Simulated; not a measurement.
# Al2CrN3: one candidate of a structure search, part 3 of 3

Aim: relax a trial structure of Al2CrN3 and see where it ends.

DFT PBE, scalar-relativistic, plane waves, PAW. Earlier steps stand in the parts before.

### Step 5. Changed: mp_grid.shift [0.5, 0.5, 0.5]

File input.yaml:

```yaml
crystal:
  lattice:
    - [-1.4536790277, 1.4536790277, 6.1671844093]
    - [1.4536790277, -1.4536790277, 6.1671844093]
    - [1.4536790277, 1.4536790277, -6.1671844093]
  atoms:
    - { symbol: Al, position: [0.6664527865, 0.6664527865, 0.0] }
    - { symbol: Al, position: [0.3335472135, 0.3335472135, 0.0] }
    - { symbol: Cr, position: [0.0, 0.0, 0.0], spin: 2.49 }
    - { symbol: "N", position: [0.1686588372, 0.1686588372, 0.0] }
    - { symbol: "N", position: [0.8313411628, 0.8313411628, 0.0] }
    - { symbol: "N", position: [0.5, 0.5, 0.0] }
basis:
  ecutwfc: 420
kpoints:
  mp_grid: { grid: [18, 18, 18], shift: [0.5, 0.5, 0.5] }
hamiltonian:
  xc: pbe
scf:
  occupations: { method: gaussian, width: 0.1 }
output:
  forces: true
  eigenvalues: true
  stress: true
magnetization:
  spin_polarized: true
```

Run with:

```sh
> dft run input.yaml --threads 1 --pin off --max-ram 2560MiB --backend cpu --events-out ev --progress --plain --runs-dir out
```

Standard output:

```text
Warning: RAYON_NUM_THREADS=1 ignored (pool sized by the plan → 1); use --threads N
basis.fft_grid_basis auto: the FFT boxes are laid along the combinations [[1, 0, 1], [0, 1, 1], [0, 0, 1]] of the cell's own vectors, 2.907, 2.907 and 6.501 Å long. The dense box has 20×20×45 points. Along the cell's own vectors, as sized, it would have 45×45×45, 5.06 times as many. Of the 16 symmetry operations that the crystal satisfies within crystal.symmetry.tolerance (time reversal apart; of a slab, those that keep its plane) the dense box along the cell's own vectors carries 16, and the one as laid loses 12 of those. basis.fft_grid_basis: typed keeps the cell's own vectors: state it where this run's energies or levels are differenced outside the engine with another run's, or held beside a run that keeps those vectors.
Engine: dft, x86_64-unknown-linux-gnu
Pseudopotentials: kind: paw
Pseudopotential: Al, paw, valence charge 3, recommended cutoff 420 eV (normal), Al.paw
Pseudopotential: Cr, paw, valence charge 14, recommended cutoff 420 eV (normal), Cr.paw
Pseudopotential: N, paw, valence charge 5, recommended cutoff 420 eV (normal), N.paw
Functional definition: PBE
  parameter kappa = 0.804
  parameter beta = 0.06672455060314922
  exchange = pbe_x(kappa = kappa, mu = beta*pi^2/3)
  correlation = pbe_c(beta = beta)
Crystal: 6 atoms, lattice volume = 52.130 Å³
Basis set: ecut = 420 eV, 1001 PW (Γ), FFT grids on a1+a3, a2+a3, a3, exchange–correlation on 40×40×90 points (8 copies of the dense FFT grid, shifted against one another)
Bands: 25, of which v1, the nominal top of the filled ones, is band 18 counted from 1 (17 counted from 0)
Symmetry: 16 space group operations
Space group: I4/mmm (ITA 139), of the structure as read, at distance tolerance 3.7e-5 Å
Magnetic group: BNS 139.531 (UNI 1191), of the structure as read, at distance tolerance 3.7e-5 Å
k-points: 475 of 5832
Non-local potential: Al, projectors of the file, l = 0: 2, l = 1: 2, l = 2: 1
Non-local potential: Cr, projectors of the file, l = 0: 3, l = 1: 2, l = 2: 3, l = 3: 1
Non-local potential: N, projectors of the file, l = 0: 2, l = 1: 2, l = 2: 1
PAW form: soft (Blöchl's): semilocal exchange-correlation on the pseudo side does not see the compensation charge
PAW one-centre angular grid: Al, 110 points (default); XC on 64 Gauss nodes
PAW one-centre angular grid: Cr, 590 points (default); XC on 64 Gauss nodes
PAW one-centre angular grid: N, 110 points (default); XC on 64 Gauss nodes
Initial density: superposition of atomic densities (chi_scale 0.1, normalization cell, long waves kept (reshape's long-wave potential 0.37 eV rms))
Starting moments: Σ|m| = 2.49 μB on 1 of 6 sites
Initial wavefunctions: pseudopotential atomic-orbital guess
Functional: x = pbe(κ = 0.804, μ = 0.2195149727645171), c = pbe(β = 0.06672455060314922)
SCF iter   1: F=—  HF=-5612.491638 eV  |F-HF|=—  |Δ(HF+E_count)|=         —  Δρ=6.43e-2 (↑6.10e-2 ↓6.43e-2)  dr2=7.75e0  dr2_m=3.81e-1  M=2.758 μB ∫|m|=2.816 μB  β_m=0.30  ethr=3.10e-3  ⟨swp⟩=5.9  Hψ=107207  notcnv=0
Mixer restart at iter 1: flushing history
preconditioner: auto → Kerker (q_TF=auto, 2.553 Å⁻¹)  [metal: Δε(μ)=0.002 eV  Ē_g=12.079 eV  σ=0.100 eV  W_gap=0.01  n_scr=12 (ndim 8)  ℏωp=26.7 eV  f_vac=0.000  D(μ)=1.85/eV (n_scr^D=12)]
spin=Collinear: Kerker preconditioning applied to the charge; magnetization (m = ρ↑ − ρ↓) channel mixes plain (no charge-response kernel on spin).
SCF iter   2: F=—  HF=-5611.073634 eV  |F-HF|=—  |Δ(HF+E_count)|=    1.42e0  Δρ=4.13e-2 (↑4.13e-2 ↓3.93e-2)  dr2=2.77e0  dr2_m=2.79e-1  M=2.801 μB ∫|m|=2.876 μB  β_m=0.51  ethr=3.10e-3  ⟨swp⟩=2.3  Hψ=46162  notcnv=0  defer=2374
SCF iter   3: F=—  HF=-5610.274295 eV  |F-HF|=—  |Δ(HF+E_count)|=   7.99e-1  Δρ=1.50e-2 (↑1.50e-2 ↓1.39e-2)  dr2=4.39e-1  dr2_m=3.11e-2  M=2.867 μB ∫|m|=2.948 μB  β_m=0.65  ethr=3.10e-3  ⟨swp⟩=2.3  Hψ=43741  notcnv=0  defer=2378
SCF iter   4: F=—  HF=-5610.179416 eV  |F-HF|=—  |Δ(HF+E_count)|=   9.49e-2  Δρ=4.37e-3 (↑4.37e-3 ↓3.98e-3)  dr2=1.16e-1  dr2_m=2.78e-4  M=2.878 μB ∫|m|=2.963 μB  β_m=0.73  ethr=1.25e-3  ⟨swp⟩=2.1  Hψ=31925  notcnv=0  defer=2267
SCF iter   5: F=—  HF=-5610.149424 eV  |F-HF|=—  |Δ(HF+E_count)|=   3.00e-2  Δρ=3.20e-3 (↑3.20e-3 ↓1.57e-3)  dr2=2.11e-2  dr2_m=1.05e-3  M=2.876 μB ∫|m|=2.957 μB  β_m=0.87  ethr=3.32e-4  ⟨swp⟩=2.3  Hψ=34085  notcnv=0  defer=2258
SCF iter   6: F=—  HF=-5610.147476 eV  |F-HF|=—  |Δ(HF+E_count)|=   1.95e-3  Δρ=9.79e-4 (↑8.89e-4 ↓9.79e-4)  dr2=1.37e-3  dr2_m=3.37e-5  M=2.877 μB ∫|m|=2.958 μB  β_m=0.93  ethr=6.04e-5  ⟨swp⟩=2.4  Hψ=39532  notcnv=0  defer=2239
SCF iter   7: F=—  HF=-5610.147405 eV  |F-HF|=—  |Δ(HF+E_count)|=   7.12e-5  Δρ=3.69e-4 (↑3.69e-4 ↓2.64e-4)  dr2=3.07e-4  dr2_m=7.26e-6  M=2.878 μB ∫|m|=2.959 μB  β_m=0.93  ethr=3.93e-6  ⟨swp⟩=2.5  Hψ=40203  notcnv=0  defer=2188
SCF iter   8: F=—  HF=-5610.147350 eV  |F-HF|=—  |Δ(HF+E_count)|=   5.54e-5  Δρ=1.63e-4 (↑1.63e-4 ↓1.52e-4)  dr2=5.01e-5  dr2_m=3.49e-7  M=2.878 μB ∫|m|=2.959 μB  β_m=0.95  ethr=8.77e-7  ⟨swp⟩=2.2  Hψ=32604  notcnv=0  defer=2188
SCF iter   9: F=—  HF=-5610.147183 eV  |F-HF|=—  |Δ(HF+E_count)|=   1.67e-4  Δρ=5.56e-5 (↑5.56e-5 ↓3.55e-5)  dr2=5.80e-6  dr2_m=8.95e-8  M=2.877 μB ∫|m|=2.959 μB  β_m=0.98  ethr=1.43e-7  ⟨swp⟩=2.1  Hψ=34489  notcnv=0  defer=2188
SCF iter  10: F=—  HF=-5610.147182 eV  |F-HF|=—  |Δ(HF+E_count)|=   7.18e-7  Δρ=9.78e-6 (↑9.78e-6 ↓6.34e-6)  dr2=9.97e-8  dr2_m=4.97e-9  M=2.877 μB ∫|m|=2.959 μB  β_m=0.99  ethr=1.66e-8  ⟨swp⟩=2.7  Hψ=38462  notcnv=0  defer=2188
SCF iter  11: F=-5610.147182 eV  HF=-5610.147182 eV  |F-HF|=1.04e-8  |Δ(HF+E_count)|=   1.12e-8  Δρ=3.08e-6 (↑3.08e-6 ↓2.19e-6)  dr2=1.28e-8  dr2_m=2.66e-10  M=2.877 μB ∫|m|=2.959 μB  ethr=2.85e-10  ⟨swp⟩=8.6  Hψ=111112  notcnv=0
SCF 1 converged in 11 iterations: F = -5610.147182 eV  dr2 = 1.28e-8
SCF converged after 11 iterations
Magnetization: 2.8773 μB (18.9387 up, 16.0613 down)
Absolute magnetization: 2.9615 μB (∫|ρ↑−ρ↓|, with the PAW one-centre terms)
Spin contamination: 0.0213 ħ² per cell (⟨S²⟩ above its minimum at these occupations)
Per-site moments (μB) at R_I (Å): [(0.006616608560106033, 0.838940044463525), (0.00661660856010583, 0.838940044463525), (2.287126759804438, 0.848022695978153), (0.019762841067196994, 0.838940044463525), (0.019762841067197185, 0.838940044463525), (0.03613676313880984, 0.8468996495745568)]
Free energy (F): -5610.147182 eV
Harris-Foulkes:  -5610.147182 eV  (|F-HF|=1.04e-8)
Internal energy: -5610.139676 eV  (E = F + TS)
E sigma→0 (E₀):  -5610.143429 eV
Entropy (-TS):   -0.007506 eV (-1.251 meV/atom)
Fermi energy:    13.679830 eV
--- Per-component energies (eV) ---
  E_band       = -105.306957
  E_kinetic    = 795.888265
  E_local      = -2600.067883  (includes V_loc(G=0)·N_el)
  E_nonlocal   = 234.833836
  E_hartree    = 1120.995337
  E_xc         = -404.946158
  E_vxc        = -472.855566  (∫ρ·V_xc dr)
  E_paw        = -2512.875470  (= ΣΔE_a)
  E_vpaw       = -305.099574  (= ΣTr[D̂ρ^β])
  E_aug_tail   = 0.000551  (compensation charges beyond the density's cutoff)
  E_ewald      = -2243.968154
  E_smearing   = -0.007506  (= −TS)
  E_closure    = -0.000000  (closes the sum)
  Σ components = -5610.147182   (vs F -5610.147182, Δ=0.00e0)
--- Forces (eV/Å), atoms counted from 1 ---
  atom   1  Al     0.00000000     0.00000000     0.00142621
  atom   2  Al    -0.00000000     0.00000000    -0.00142621
  atom   3  Cr    -0.00000000     0.00000000     0.00000000
  atom   4  N      0.00000000    -0.00000000    -0.00026931
  atom   5  N     -0.00000000     0.00000000     0.00026931
  atom   6  N      0.00000000     0.00000000     0.00000000
  max |Σ_I F_I| component: 3.36e-18 eV/Å
--- Stress (GPa, compression-positive) ---
        0.016584      -0.000000       0.000000
       -0.000000       0.016584      -0.000000
        0.000000      -0.000000      -0.037937
  P = ⅓ Tr σ = -0.0016 GPa (-0.016 kbar)
--- Band table (eV; the first three rows and the last of 950) ---
  k-point 0 ↑: bands = ["-59.2974", "-30.7090", "-30.5976", "-30.5971", "-4.3623", "-2.1493", "-1.8079", "6.6516", "7.1661", "9.5918", "9.9174", "9.9390", "10.4454", "11.1546", "11.7900", "12.0964", "12.4154", "12.7941", "13.0620", "13.7086", "15.1314", "17.8158", "18.9362", "19.0266", "21.9627"]
  k-point 1 ↑: bands = ["-59.2951", "-30.7065", "-30.6099", "-30.6081", "-4.1249", "-1.9824", "-1.6668", "6.6589", "6.8166", "9.0646", "9.3354", "9.6523", "10.2256", "10.9575", "11.2945", "11.6712", "12.6016", "12.6685", "13.3027", "14.1607", "15.6484", "18.5940", "19.6019", "19.9454", "22.4732"]
  k-point 2 ↑: bands = ["-59.2916", "-30.7026", "-30.6282", "-30.6249", "-3.7446", "-1.7464", "-1.4555", "6.3432", "6.7547", "8.3857", "8.7976", "8.8645", "10.1462", "10.4321", "11.0695", "11.3742", "12.4456", "13.0555", "13.4293", "14.3922", "16.2299", "19.4709", "20.5456", "21.1715", "22.6223"]
  k-point 474 ↓: bands = ["-56.5362", "-27.9358", "-27.9298", "-27.9119", "-3.8542", "-3.2866", "-0.9362", "6.1156", "9.5539", "9.8852", "10.0418", "10.0628", "11.3332", "11.4121", "11.5916", "11.7286", "12.9485", "14.9569", "15.9477", "15.9853", "16.1316", "18.5731", "19.2510", "19.4321", "21.5876"]
```

Run time: 3.4 min. Hardware: 1 thread of Intel Xeon at 2.50GHz (Skylake/Cascade Lake), shared host; peak memory 1.1 GiB.

| run | ending | energy change | pressure (GPa) | gap (eV) | abs. moment (μB) | force (eV/Å) | cycles | time |
| --- | --- | --- | --- | --- | --- | --- | --- | --- |
| step 4 | converged | 0 | 0.0 | 0.00 | 2.96 | 0.00 | - | 17 min |
| variant | converged | 0.0 meV/atom | 0.0 | 0.00 | 2.96 | 0.00 | 11 | 3.4 min |

Changing the k-point mesh leaves the energy as it was (0.0 meV/atom).

### Step 6. Results

The summary covers parts 1 to 3. Changes of volume or cell count from the first structure of part 1.

| quantity | value |
| --- | --- |
| symmetry at the end (tolerance 0.05 Å) | space group I4/mmm (No. 139) |
| conventional cell | a = 2.907 Å, b = 2.907 Å, c = 12.334 Å, α = 90.00°, β = 90.00°, γ = 90.00° |
| volume | 8.69 Å³/atom |
| energy over the elements (uncorrected; H, N, O, F and Cl as molecules) | -0.89 eV/atom |
| gap on the mesh | none (metal) |
| total moment | 2.88 μB/cell |

In words: The space group I4/mmm (No. 139) is kept, and the volume per atom shrinks by 29.3 % from the first guess. It lies below the elements, which doesn't yet make it stable: competing phases were not computed in this session. No finished test with a distortion of lower symmetry is shown, so the end may be a saddle point. Other magnetic orders were not searched.
